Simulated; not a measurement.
# Sc3Si: the cost of one run

Method: DFT PBE, scalar-relativistic, plane waves, PAW.

## 1. The system as given

The structure is cubic, space group Pm-3n (No. 223). Conventional cell: a = 5.324 Å, b = 5.324 Å, c = 5.324 Å, α = 90.00°, β = 90.00°, γ = 90.00°. Sc (site symmetry -4m2) has 2 Sc at 2.66 Å and 4 Si at 2.98 Å as nearest neighbours. Around Si (site symmetry m-3) lie 12 Sc at 2.98 Å.

Structure file:

```xyz
8
Lattice="5.3242 0.0000 0.0000 0.0000 5.3242 0.0000 0.0000 0.0000 5.3242" Properties=species:S:1:pos:R:3 pbc="T T T"
Sc    0.0000    2.6621    1.3310
Sc    0.0000    2.6621    3.9931
Sc    1.3310    0.0000    2.6621
Sc    3.9931    0.0000    2.6621
Sc    2.6621    3.9931    0.0000
Sc    2.6621    1.3310    0.0000
Si    0.0000    0.0000    0.0000
Si    2.6621    2.6621    2.6621
```

This is candidate A: A15 type (Pm-3n, No. 223).

(A quick probe on a coarse mesh, which set the mesh and smearing, is not shown.)

## 3. Rough relaxation on the coarse mesh (candidate A)

input.yaml

```yaml
crystal:
  lattice:
    - [5.3241797741, 0.0, 0.0]
    - [0.0, 5.3241797741, 0.0]
    - [0.0, 0.0, 5.3241797741]
  atoms:
    - { symbol: Sc, position: [0.0, 0.5, 0.25] }
    - { symbol: Sc, position: [0.0, 0.5, 0.75] }
    - { symbol: Sc, position: [0.25, 0.0, 0.5] }
    - { symbol: Sc, position: [0.75, 0.0, 0.5] }
    - { symbol: Sc, position: [0.5, 0.75, 0.0] }
    - { symbol: Sc, position: [0.5, 0.25, 0.0] }
    - { symbol: Si, position: [0.0, 0.0, 0.0] }
    - { symbol: Si, position: [0.5, 0.5, 0.5] }
basis:
  ecutwfc: 420
kpoints:
  mp_grid: { grid: [4, 4, 4] }
hamiltonian:
  xc: pbe
scf:
  occupations: { method: gaussian, width: 0.1 }
  lower_state_search: "off"
output:
  forces: true
  stress: true
  eigenvalues: true
relax:
  adjacent_minimum: "off"
  f_tol: 0.04
  max_steps: 70
  cell: { stress_tol: 0.4 }
```

Started as:

```sh
$ dft run input.yaml --threads 1 --pin off --max-ram 2560MiB --backend cpu --events-out ev --progress --plain --runs-dir out
```

What time and memory should one allow on 1 thread of Intel Xeon 6975P-C (Granite Rapids), shared host?

About 24 s, with a peak of 0.45 GiB.
